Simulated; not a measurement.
# Y4InB: a trial structure relaxed, part 3 of 3

Aim: relax a trial structure of Y4InB and see where it ends.

DFT PBE, scalar-relativistic, plane waves, PAW.

### Step 4. Relaxation on the finer mesh

The end of the coarse run is made exact in the group found at a tolerance of 0.06 Å and reduced to its primitive cell.

Input file input.yaml:

```yaml
crystal:
  lattice:
    - [4.8560219707, 0.0, 0.0]
    - [0.0, 4.8560219707, 0.0]
    - [0.0, 0.0, 7.9159777372]
  atoms:
    - { symbol: "Y", position: [0.0, 0.0, 0.6863641047] }
    - { symbol: "Y", position: [0.5, 0.0, 0.0] }
    - { symbol: "Y", position: [0.0, 0.5, 0.0] }
    - { symbol: "Y", position: [0.0, 0.0, 0.3136358953] }
    - { symbol: In, position: [0.5, 0.5, 0.5] }
    - { symbol: B, position: [0.0, 0.0, 0.0] }
basis:
  ecutwfc: 420
kpoints:
  mp_grid: { grid: [8, 8, 6] }
hamiltonian:
  xc: pbe
scf:
  occupations: { method: gaussian, width: 0.1 }
output:
  forces: true
  stress: true
  eigenvalues: true
  write_density: true
  write_potential: true
  elf: true
  volumetric_format: npy
relax:
  adjacent_minimum: "off"
  f_tol: 0.01
  max_steps: 80
  cell: { stress_tol: 0.05 }
```

The run is started by

```
$ dft run input.yaml --threads 1 --pin off --max-ram 2560MiB --backend cpu --events-out ev --progress --plain --runs-dir out
```

The program printed:

```text
Warning: RAYON_NUM_THREADS=1 ignored (pool sized by the plan → 1); use --threads N
Engine: dft, aarch64-unknown-linux-gnu
Pseudopotentials: kind: paw
Pseudopotential: Y, paw, valence charge 11, recommended cutoff 420 eV (normal), Y.paw
Pseudopotential: In, paw, valence charge 13, recommended cutoff 420 eV (normal), In.paw
Pseudopotential: B, paw, valence charge 3, recommended cutoff 420 eV (normal), B.paw
Functional definition: PBE
  parameter kappa = 0.804
  parameter beta = 0.06672455060314922
  exchange = pbe_x(kappa = kappa, mu = beta*pi^2/3)
  correlation = pbe_c(beta = beta)
Crystal: 6 atoms, lattice volume = 186.666 Å³
Basis set: ecut = 420 eV, 3671 PW (Γ), exchange–correlation on 72×72×108 points (8 copies of the dense FFT grid, shifted against one another)
Bands: 36, of which v1, the nominal top of the filled ones, is band 30 counted from 1 (29 counted from 0)
Symmetry: 16 space group operations
Space group: P4/mmm (ITA 123), of the structure as read, at distance tolerance 5.7e-5 Å
k-points: 60 of 384
Non-local potential: Y, projectors of the file, l = 0: 3, l = 1: 2, l = 2: 2, l = 3: 1
Non-local potential: In, projectors of the file, l = 0: 2, l = 1: 2, l = 2: 2, l = 3: 2
Non-local potential: B, projectors of the file, l = 0: 2, l = 1: 2, l = 2: 1
PAW form: soft (Blöchl's): semilocal exchange-correlation on the pseudo side does not see the compensation charge
PAW one-centre angular grid: Y, 590 points (default); XC on 64 Gauss nodes
PAW one-centre angular grid: In, 590 points (default); XC on 64 Gauss nodes
PAW one-centre angular grid: B, 110 points (default); XC on 64 Gauss nodes
Initial density: superposition of atomic densities (neutral atoms: chi_scale 0, normalization atom), corrected by the library's trained network
Initial wavefunctions: pseudopotential atomic-orbital guess
Functional: x = pbe(κ = 0.804, μ = 0.2195149727645171), c = pbe(β = 0.06672455060314922)
SCF iter   1: F=—  HF=-21146.708515 eV  |F-HF|=—  |Δ(HF+E_count)|=         —  Δρ=6.23e-3  dr2=6.84e-1  ethr=1.77e-3  ⟨swp⟩=6.2  Hψ=8053  notcnv=0
preconditioner: auto → Kerker (q_TF=auto, 2.258 Å⁻¹)  [metal: Δε(μ)=0.021 eV  Ē_g=7.360 eV  σ=0.100 eV  W_gap=0.12  n_scr=36 (ndim 8)  ℏωp=14.4 eV  f_vac=0.000  D(μ)=7.58/eV (n_scr^D=58)]
SCF iter   2: F=—  HF=-21146.655981 eV  |F-HF|=—  |Δ(HF+E_count)|=   5.25e-2  Δρ=2.61e-3  dr2=1.06e-1  ethr=1.14e-3  ⟨swp⟩=1.2  Hψ=2654  notcnv=0  defer=2
SCF iter   3: F=—  HF=-21146.645621 eV  |F-HF|=—  |Δ(HF+E_count)|=   1.04e-2  Δρ=8.88e-4  dr2=5.92e-3  ethr=1.77e-4  ⟨swp⟩=2.0  Hψ=2399  notcnv=0  defer=4
SCF iter   4: F=—  HF=-21146.644979 eV  |F-HF|=—  |Δ(HF+E_count)|=   6.43e-4  Δρ=3.24e-4  dr2=4.22e-4  ethr=9.86e-6  ⟨swp⟩=2.0  Hψ=2585  notcnv=0  defer=4
SCF iter   5: F=—  HF=-21146.644958 eV  |F-HF|=—  |Δ(HF+E_count)|=   2.10e-5  Δρ=1.31e-4  dr2=5.53e-5  ethr=7.04e-7  ⟨swp⟩=2.0  Hψ=2658  notcnv=0  defer=4
SCF iter   6: F=—  HF=-21146.645100 eV  |F-HF|=—  |Δ(HF+E_count)|=   1.42e-4  Δρ=2.84e-5  dr2=3.18e-6  ethr=9.22e-8  ⟨swp⟩=2.0  Hψ=2637  notcnv=0  defer=17
SCF iter   7: F=—  HF=-21146.645099 eV  |F-HF|=—  |Δ(HF+E_count)|=   6.78e-8  Δρ=6.91e-6  dr2=1.35e-7  ethr=5.30e-9  ⟨swp⟩=2.0  Hψ=2630  notcnv=0  defer=17
SCF iter   8: F=-21146.645099 eV  HF=-21146.645099 eV  |F-HF|=8.25e-9  |Δ(HF+E_count)|=   3.04e-9  Δρ=2.30e-6  dr2=2.07e-8  ethr=1.67e-10  ⟨swp⟩=11.8  Hψ=13969  notcnv=0
SCF 1 converged in 8 iterations: F = -21146.645099 eV  dr2 = 2.07e-8
relax step   1: F+E_penalty+E_count = -21146.64509947 eV  Δ(F+E_penalty+E_count) = +0.000e0 eV  max|allowed force component| = 8.838e-2 eV/Å  Δτ_max = 0.0000 Å  P = +0.290 GPa  Ω = 186.666 Å³  (8 SCF iters, dr2 threshold 1.00e-7 eV, accepted)
Crystal: 6 atoms, lattice volume = 188.497 Å³
Initial density: handed on by an earlier stage of this run
Initial wavefunctions: those handed on with the density
iter 1 solved again at ethr=1.53e-4 eV; its pass at ethr=3.10e-3 eV (dr2=9.19e-2 eV) is discarded
SCF iter   1: F=—  HF=-21146.652363 eV  |F-HF|=—  |Δ(HF+E_count)|=         —  Δρ=2.67e-3  dr2=9.24e-2  ethr=1.53e-4  ⟨swp⟩=1.0  Hψ=8657  notcnv=0
preconditioner: auto → Kerker (q_TF=auto, 2.254 Å⁻¹)  [metal: Δε(μ)=0.005 eV  Ē_g=7.272 eV  σ=0.100 eV  W_gap=0.03  n_scr=36 (ndim 8)  ℏωp=14.3 eV  f_vac=0.000  D(μ)=7.72/eV (n_scr^D=66)]
SCF iter   2: F=—  HF=-21146.643573 eV  |F-HF|=—  |Δ(HF+E_count)|=   8.79e-3  Δρ=9.28e-4  dr2=1.26e-2  ethr=1.53e-4  ⟨swp⟩=1.9  Hψ=2304  notcnv=0
SCF iter   3: F=—  HF=-21146.642192 eV  |F-HF|=—  |Δ(HF+E_count)|=   1.38e-3  Δρ=3.13e-4  dr2=8.58e-4  ethr=2.10e-5  ⟨swp⟩=2.0  Hψ=2393  notcnv=0
SCF iter   4: F=—  HF=-21146.642070 eV  |F-HF|=—  |Δ(HF+E_count)|=   1.23e-4  Δρ=8.07e-5  dr2=1.84e-5  ethr=1.43e-6  ⟨swp⟩=2.0  Hψ=2556  notcnv=0
SCF iter   5: F=—  HF=-21146.642206 eV  |F-HF|=—  |Δ(HF+E_count)|=   1.37e-4  Δρ=2.66e-5  dr2=2.52e-6  ethr=3.06e-8  ⟨swp⟩=2.0  Hψ=2716  notcnv=0
SCF iter   6: F=-21146.642206 eV  HF=-21146.642206 eV  |F-HF|=3.05e-8  |Δ(HF+E_count)|=   6.75e-8  Δρ=7.98e-6  dr2=2.14e-7  ethr=8.14e-10  ⟨swp⟩=11.4  Hψ=15830  notcnv=0
SCF 2 converged in 6 iterations: F = -21146.642206 eV  dr2 = 2.14e-7
  Residual-converged pass: ⟨swp⟩=1.1  Hψ=2403  notcnv=0  max |occ|·‖R‖ = 7.0e-9 eV (tolerance 1.0e-8 eV)  dr2=2.14e-7  dr2_onsite=1.62e-9  max |Δocc| = 7.9e-10
relax step   2: F+E_penalty+E_count = -21146.64220626 eV  Δ(F+E_penalty+E_count) = +2.893e-3 eV  max|allowed force component| = 2.087e-1 eV/Å  Δτ_max = 0.0207 Å  P = -0.311 GPa  Ω = 188.497 Å³  energy of the carried Pulay correction = -2.128e-4 eV  (6 SCF iters, dr2 threshold 4.88e-7 eV, rejected (line search))
Crystal: 6 atoms, lattice volume = 187.560 Å³
iter 1 solved again at ethr=7.14e-5 eV; its pass at ethr=3.10e-3 eV (dr2=4.28e-2 eV) is discarded
SCF iter   1: F=—  HF=-21146.651034 eV  |F-HF|=—  |Δ(HF+E_count)|=         —  Δρ=1.83e-3  dr2=4.29e-2  ethr=7.14e-5  ⟨swp⟩=1.0  Hψ=8577  notcnv=0
preconditioner: auto → Kerker (q_TF=auto, 2.256 Å⁻¹)  [metal: Δε(μ)=0.007 eV  Ē_g=7.245 eV  σ=0.100 eV  W_gap=0.04  n_scr=36 (ndim 8)  ℏωp=14.3 eV  f_vac=0.000  D(μ)=7.82/eV (n_scr^D=66)]
SCF iter   2: F=—  HF=-21146.647036 eV  |F-HF|=—  |Δ(HF+E_count)|=   4.00e-3  Δρ=6.57e-4  dr2=5.92e-3  ethr=7.14e-5  ⟨swp⟩=1.7  Hψ=2302  notcnv=0
SCF iter   3: F=—  HF=-21146.646409 eV  |F-HF|=—  |Δ(HF+E_count)|=   6.28e-4  Δρ=2.11e-4  dr2=3.42e-4  ethr=9.87e-6  ⟨swp⟩=2.0  Hψ=2375  notcnv=0
SCF iter   4: F=—  HF=-21146.646353 eV  |F-HF|=—  |Δ(HF+E_count)|=   5.59e-5  Δρ=5.46e-5  dr2=9.81e-6  ethr=5.70e-7  ⟨swp⟩=2.0  Hψ=2553  notcnv=0
SCF iter   5: F=—  HF=-21146.646359 eV  |F-HF|=—  |Δ(HF+E_count)|=   6.70e-6  Δρ=2.00e-5  dr2=1.11e-6  ethr=1.63e-8  ⟨swp⟩=2.0  Hψ=2693  notcnv=0
SCF iter   6: F=—  HF=-21146.646498 eV  |F-HF|=—  |Δ(HF+E_count)|=   1.39e-4  Δρ=5.21e-6  dr2=9.45e-8  ethr=1.85e-9  ⟨swp⟩=2.0  Hψ=2562  notcnv=0
SCF iter   7: F=—  HF=-21146.646498 eV  |F-HF|=—  |Δ(HF+E_count)|=   1.98e-9  Δρ=1.38e-6  dr2=4.87e-9  ethr=1.58e-10  ⟨swp⟩=2.0  Hψ=2826  notcnv=0
SCF iter   8: F=—  HF=-21146.646498 eV  |F-HF|=—  |Δ(HF+E_count)|=  1.86e-10  Δρ=4.74e-7  dr2=6.49e-10  ethr=8.12e-12  ⟨swp⟩=2.0  Hψ=2954  notcnv=0
SCF iter   9: F=—  HF=-21146.646498 eV  |F-HF|=—  |Δ(HF+E_count)|=  5.82e-11  Δρ=1.58e-7  dr2=8.30e-11  ethr=1.08e-12  ⟨swp⟩=2.0  Hψ=2945  notcnv=0
SCF iter  10: F=-21146.646498 eV  HF=-21146.646498 eV  |F-HF|=7.28e-12  |Δ(HF+E_count)|=  1.46e-11  Δρ=3.81e-8  dr2=4.02e-12  ethr=1.00e-12  ⟨swp⟩=6.1  Hψ=9190  notcnv=0
SCF 3 converged in 10 iterations: F = -21146.646498 eV  dr2 = 4.02e-12
relax step   3: F+E_penalty+E_count = -21146.64649807 eV  Δ(F+E_penalty+E_count) = -1.399e-3 eV  max|allowed force component| = 4.163e-4 eV/Å  Δτ_max = 0.0046 Å  P = +0.051 GPa  Ω = 187.560 Å³  energy of the carried Pulay correction = -1.041e-4 eV  (10 SCF iters, accepted)
Crystal: 6 atoms, lattice volume = 187.865 Å³
iter 1 solved again at ethr=4.09e-7 eV; its pass at ethr=3.10e-3 eV (dr2=2.45e-4 eV) is discarded
SCF iter   1: F=—  HF=-21146.646474 eV  |F-HF|=—  |Δ(HF+E_count)|=         —  Δρ=1.94e-4  dr2=2.66e-4  ethr=4.09e-7  ⟨swp⟩=2.0  Hψ=10457  notcnv=0
preconditioner: auto → Kerker (q_TF=auto, 2.256 Å⁻¹)  [metal: Δε(μ)=0.012 eV  Ē_g=7.266 eV  σ=0.100 eV  W_gap=0.07  n_scr=36 (ndim 8)  ℏωp=14.3 eV  f_vac=0.000  D(μ)=7.83/eV (n_scr^D=66)]
SCF iter   2: F=—  HF=-21146.646439 eV  |F-HF|=—  |Δ(HF+E_count)|=   3.50e-5  Δρ=9.10e-5  dr2=5.76e-5  ethr=4.09e-7  ⟨swp⟩=2.0  Hψ=2620  notcnv=0
SCF iter   3: F=—  HF=-21146.646427 eV  |F-HF|=—  |Δ(HF+E_count)|=   1.23e-5  Δρ=2.75e-5  dr2=4.85e-6  ethr=9.60e-8  ⟨swp⟩=2.0  Hψ=2579  notcnv=0
SCF iter   4: F=—  HF=-21146.646564 eV  |F-HF|=—  |Δ(HF+E_count)|=   1.37e-4  Δρ=8.30e-6  dr2=2.16e-7  ethr=8.08e-9  ⟨swp⟩=2.0  Hψ=2609  notcnv=0
SCF iter   5: F=—  HF=-21146.646564 eV  |F-HF|=—  |Δ(HF+E_count)|=   8.13e-9  Δρ=3.21e-6  dr2=3.46e-8  ethr=4.89e-11  ⟨swp⟩=9.9  Hψ=13693  notcnv=0
SCF iter   6: F=-21146.646564 eV  HF=-21146.646564 eV  |F-HF|=8.00e-10  |Δ(HF+E_count)|=   1.07e-9  Δρ=7.99e-7  dr2=2.05e-9  ethr=4.89e-11  ⟨swp⟩=7.8  Hψ=11213  notcnv=0
SCF 4 converged in 6 iterations: F = -21146.646564 eV  dr2 = 2.05e-9
relax step   4: F+E_penalty+E_count = -21146.64656425 eV  Δ(F+E_penalty+E_count) = -6.618e-5 eV  max|allowed force component| = 3.093e-3 eV/Å  Δτ_max = 0.0009 Å  P = -0.001 GPa  Ω = 187.865 Å³  energy of the carried Pulay correction = -1.396e-4 eV  (6 SCF iters, dr2 threshold 2.94e-8 eV, accepted)
Initial wavefunctions: pseudopotential atomic-orbital guess (no wavefunctions were taken with the density)
iter 1 solved again at ethr=1.75e-7 eV; its pass at ethr=3.10e-3 eV (dr2=1.05e-4 eV) is discarded
SCF iter   1: F=—  HF=-21146.646565 eV  |F-HF|=—  |Δ(HF+E_count)|=         —  Δρ=8.17e-6  dr2=1.65e-8  ethr=1.75e-7  ⟨swp⟩=4.2  Hψ=14065  notcnv=0
eigensolver tolerance schedule: the retry pair's looser diagonalisation over-reported the residual by 6356.19 of it (diagonalisation noise at 0.56 of the residual, at the tolerance the schedule requests for it); recorded, not acted on — ethr = c·dr2/N_el stays at c = 1.0e-1
preconditioner: auto → Kerker (q_TF=auto, 2.256 Å⁻¹)  [metal: Δε(μ)=0.011 eV  Ē_g=7.263 eV  σ=0.100 eV  W_gap=0.06  n_scr=36 (ndim 8)  ℏωp=14.3 eV  f_vac=0.000  D(μ)=7.83/eV (n_scr^D=66)]
SCF iter   2: F=—  HF=-21146.646703 eV  |F-HF|=—  |Δ(HF+E_count)|=   1.38e-4  Δρ=4.17e-6  dr2=3.86e-9  ethr=2.76e-11  ⟨swp⟩=3.1  Hψ=5260  notcnv=0
SCF iter   3: F=—  HF=-21146.646703 eV  |F-HF|=—  |Δ(HF+E_count)|=   1.19e-7  Δρ=1.07e-6  dr2=4.83e-10  ethr=6.43e-12  ⟨swp⟩=2.0  Hψ=2981  notcnv=0
SCF iter   4: F=—  HF=-21146.646703 eV  |F-HF|=—  |Δ(HF+E_count)|=   6.76e-9  Δρ=1.98e-7  dr2=7.37e-11  ethr=1.00e-12  ⟨swp⟩=2.0  Hψ=2877  notcnv=0
SCF iter   5: F=-21146.646703 eV  HF=-21146.646703 eV  |F-HF|=0.00e0  |Δ(HF+E_count)|=  5.46e-11  Δρ=6.64e-8  dr2=1.25e-11  ethr=1.00e-12  ⟨swp⟩=6.5  Hψ=8990  notcnv=0
SCF 5 converged in 5 iterations: F = -21146.646703 eV  dr2 = 1.25e-11
relax step   5: F+E_penalty+E_count = -21146.64670346 eV  Δ(F+E_penalty+E_count) = -1.392e-4 eV  max|allowed force component| = 3.101e-3 eV/Å  Δτ_max = 0.0000 Å  P = -0.001 GPa  Ω = 187.865 Å³  stress off target by 2.57e-2 GPa  SCF on the basis re-selected at this cell (its energy is not comparable with the rows above)  (5 SCF iters)
basis re-selected at this cell: Δ(F+E_penalty+E_count) = -1.392e-4 eV, ΔP = +0.000 GPa vs the last step (what re-selecting the basis moved, of the pressure what is left beyond the Pulay correction that the steps carried, after the strain that the cell walked since its last selection, with what the two solves' SCF thresholds leave and, on support functions, any second-order correction that the steps lacked; it is no measure of the basis error at this ecutwfc). This SCF's stress stands 2.57e-2 GPa from its target on what of the cell is left free (relax.cell.stress_tol is 5.00e-2 GPa) and its largest allowed force component is 3.10e-3 eV/Å (relax.f_tol is 1.00e-2 eV/Å): within both
SCF converged after 5 iterations
Free energy (F): -21146.646703 eV
Harris-Foulkes:  -21146.646703 eV  (|F-HF|=0.00e0)
Internal energy: -21146.607569 eV  (E = F + TS)
E sigma→0 (E₀):  -21146.627136 eV
Entropy (-TS):   -0.039135 eV (-6.522 meV/atom)
Fermi energy:    7.910879 eV
--- Per-component energies (eV) ---
  E_band       = -596.376599
  E_kinetic    = 1509.106159
  E_local      = -4164.116864  (includes V_loc(G=0)·N_el)
  E_nonlocal   = 579.891017
  E_hartree    = 1463.097307
  E_xc         = -938.479903
  E_vxc        = -930.566727  (∫ρ·V_xc dr)
  E_paw        = -15533.637402  (= ΣΔE_a)
  E_vpaw       = -516.884937  (= ΣTr[D̂ρ^β])
  E_aug_tail   = 0.000034  (compensation charges beyond the density's cutoff)
  E_ewald      = -4062.467918
  E_smearing   = -0.039135  (= −TS)
  E_closure    = 0.000000  (closes the sum)
  Σ components = -21146.646703   (vs F -21146.646703, Δ=0.00e0)
--- Forces (eV/Å), atoms counted from 1 ---
  atom   1  Y      0.00000000     0.00000000     0.00310086
  atom   2  Y     -0.00000000     0.00000000     0.00000000
  atom   3  Y     -0.00000000    -0.00000000     0.00000000
  atom   4  Y      0.00000000     0.00000000    -0.00310086
  atom   5  In     0.00000000     0.00000000     0.00000000
  atom   6  B     -0.00000000     0.00000000     0.00000000
  max |Σ_I F_I| component: 1.52e-29 eV/Å
--- Stress (GPa, compression-positive) ---
       -0.014114       0.000000       0.000000
        0.000000      -0.014114       0.000000
        0.000000       0.000000       0.025650
  P = ⅓ Tr σ = -0.0009 GPa (-0.009 kbar)
--- Band table (eV; the first three rows and the last of 60) ---
  k-point 0: bands = ["-35.2140", "-35.1118", "-34.5478", "-34.4726", "-15.5851", "-15.2532", "-15.2532", "-15.1300", "-15.1300", "-14.9689", "-14.7405", "-14.7405", "-14.6386", "-14.5810", "-14.3163", "-14.3163", "-6.1883", "-6.1880", "-6.1880", "-6.1776", "-6.1588", "0.6986", "2.5208", "5.8314", "6.2296", "7.4292", "7.4292", "7.4797", "7.4941", "7.6791", "7.8745", "7.8745", "8.3244", "8.7435", "8.7435", "8.9906"]
  k-point 1: bands = ["-35.2137", "-35.1122", "-34.5477", "-34.4726", "-15.5931", "-15.2483", "-15.2483", "-15.1364", "-15.1364", "-14.9408", "-14.7393", "-14.7393", "-14.6386", "-14.6016", "-14.3160", "-14.3160", "-6.1883", "-6.1880", "-6.1880", "-6.1776", "-6.1588", "0.7376", "2.5087", "5.5178", "6.5310", "7.1447", "7.4247", "7.4247", "7.5642", "7.6856", "7.8905", "7.8905", "8.4161", "8.6888", "8.6888", "8.8896"]
  k-point 2: bands = ["-35.2130", "-35.1131", "-34.5476", "-34.4726", "-15.6081", "-15.2363", "-15.2363", "-15.1512", "-15.1512", "-14.8722", "-14.7369", "-14.7369", "-14.6563", "-14.6386", "-14.3155", "-14.3155", "-6.1883", "-6.1880", "-6.1880", "-6.1776", "-6.1588", "0.8216", "2.4748", "5.2474", "6.3477", "7.1905", "7.4146", "7.4146", "7.6991", "7.7699", "7.9317", "7.9317", "8.4994", "8.5765", "8.5765", "8.6136"]
  k-point 59: bands = ["-35.2120", "-35.1113", "-34.5107", "-34.5107", "-15.5794", "-15.2737", "-15.2737", "-15.1391", "-15.1391", "-15.0679", "-14.8557", "-14.6503", "-14.6503", "-14.5336", "-14.3742", "-14.1778", "-6.1905", "-6.1905", "-6.1826", "-6.1826", "-6.1419", "3.0253", "3.5633", "4.8771", "4.8771", "4.9051", "6.5413", "6.5413", "7.1228", "8.0695", "8.4153", "8.4153", "8.7263", "8.7263", "9.2728", "9.5607"]
--- Relaxed structure (4 steps of the walk, 3 accepted, 1 SCFs on fresh bases) ---
  F+E_penalty+E_count = -21146.64670346 eV   max|allowed force component| = 3.101e-3 eV/Å   (the final SCF, on the basis selected at the relaxed cell)
  cell:  # Å, volume = 187.8652 Å³
    - [4.8624082295034246, 8.182182893925432e-35, 0.0]
    - [8.182182893925432e-35, 4.8624082295034246, 0.0]
    - [0.0, 0.0, 7.945907750759708]
  atoms:
    - { symbol: Y, position: [-9.682776214069221e-39, 1.6137960356782043e-39, 0.6858893434533242] }
    - { symbol: Y, position: [0.5, 3.55035127849193e-38, -1.8261836309290464e-20] }
    - { symbol: Y, position: [-9.682776214069228e-38, 0.5, -1.8261836309290464e-20] }
    - { symbol: Y, position: [-1.9365552428138441e-38, 2.0979348463816648e-38, 0.31411065654667597] }
    - { symbol: In, position: [0.5, 0.5, 0.5] }
    - { symbol: B, position: [1.936555242813844e-37, -8.068980178391016e-38, -1.8261836309290464e-20] }
```

Run time: 4.4 min. Hardware: 1 thread of Arm Neoverse N1, shared host; peak memory 0.63 GiB.

Step by step:

| step | E - E(step 1) (eV/cell) | largest force component (eV/Å) | pressure (GPa) | volume (Å³) |
| --- | --- | --- | --- | --- |
| 1 | 0.0000 | 0.0884 | 0.29 | 186.67 |
| 2 | 0.0029 | 0.2087 | -0.31 | 188.50 |
| 3 | -0.0014 | 0.0004 | 0.05 | 187.56 |
| 4 | -0.0015 | 0.0031 | 0.00 | 187.87 |
| 5 | -0.0016 | 0.0031 | 0.00 | 187.87 |

Step 1 is the start. Step 5 repeats the geometry before it on a plane-wave basis chosen anew for that cell, so its energy need not be comparable with the rows above. Step 2 was tried and not accepted.

|  | before | after | change |
| --- | --- | --- | --- |
| a (Å) | 4.856 | 4.862 | +0.1 % |
| b (Å) | 4.856 | 4.862 | +0.1 % |
| c (Å) | 7.916 | 7.946 | +0.4 % |
| volume (Å³/atom) | 31.11 | 31.31 | +0.6 % |
| shortest distance (Å) | 2.428 | 2.431 | +0.1 % |
| space group (0.01 Å) | P4/mmm | P4/mmm | same |

Forces and stress were held to the start's 16 operations: a distortion of lower symmetry was not tested.

Density in a lattice plane of the grid's cell (edges 4.86 and 7.95 Å, at 0.000 of the third edge), which holds Y and B.

Ten even steps from '0' (0.04 e/Å³) to '9' (3.64 e/Å³):
```
11101389831011
11000123210001
00000000000000
21000000000001
86200000000026
99510000000159
99400000000049
54100000000014
10000000000000
00000000000000
10000000000000
54100000000014
99400000000049
99510000000159
86200000000026
21000000000001
00000000000000
11000123210001
11101389831011
01101598951011
```
Columns run along the first of these edges and rows up along the second, over one cell in 14 and 20 even steps from the bottom left corner. Atoms in the plane (fractional): Y at (1.00, 0.69), Y at (0.50, 1.00), Y at (1.00, 0.31), B at (0.00, 1.00).

ELF in the same plane.

Ten even steps from '0' (0.03) to '9' (0.84):
```
26852899982586
88851389831588
33442011102443
54211100011124
99820122210289
48940133310498
79940133310499
99610233320169
43112333332113
00023333333200
43112333332113
99610233320169
79940133310499
48940133310498
99820122210289
54211100011124
33442011102443
88851389831588
26852899982586
02743984893472
```
Columns run along the first of these edges and rows up along the second, over one cell in 14 and 20 even steps from the bottom left corner. Atoms in the plane (fractional): Y at (1.00, 0.69), Y at (0.50, 1.00), Y at (1.00, 0.31), B at (0.00, 1.00).

Both are smooth fields of the valence electrons: close to the nuclei they are not physical.

The highest ELF values outside the cores: 0.80 beside B, off the lines to its neighbours, 0.9 Å from B; 0.73 between the atoms, 2.3 Å from Y.

### Step 5. Outcome

What follows sums up all 3 parts. Changes of volume or cell count from the first structure of part 1.

| quantity | value |
| --- | --- |
| symmetry at the end (tolerance 0.05 Å) | space group P4/mmm (No. 123) |
| conventional cell | a = 4.862 Å, b = 4.862 Å, c = 7.946 Å, α = 90.00°, β = 90.00°, γ = 90.00° |
| volume | 31.31 Å³/atom |
| energy over the elements | +0.30 eV/atom |
| gap on the mesh | none (metal) |

**Reading.** The space group P4/mmm (No. 123) is kept, and the volume per atom shrinks by 16.3 % from the first guess. With a positive formation energy it can't be a ground state. No finished test with a distortion of lower symmetry is shown, so the end may be a saddle point.
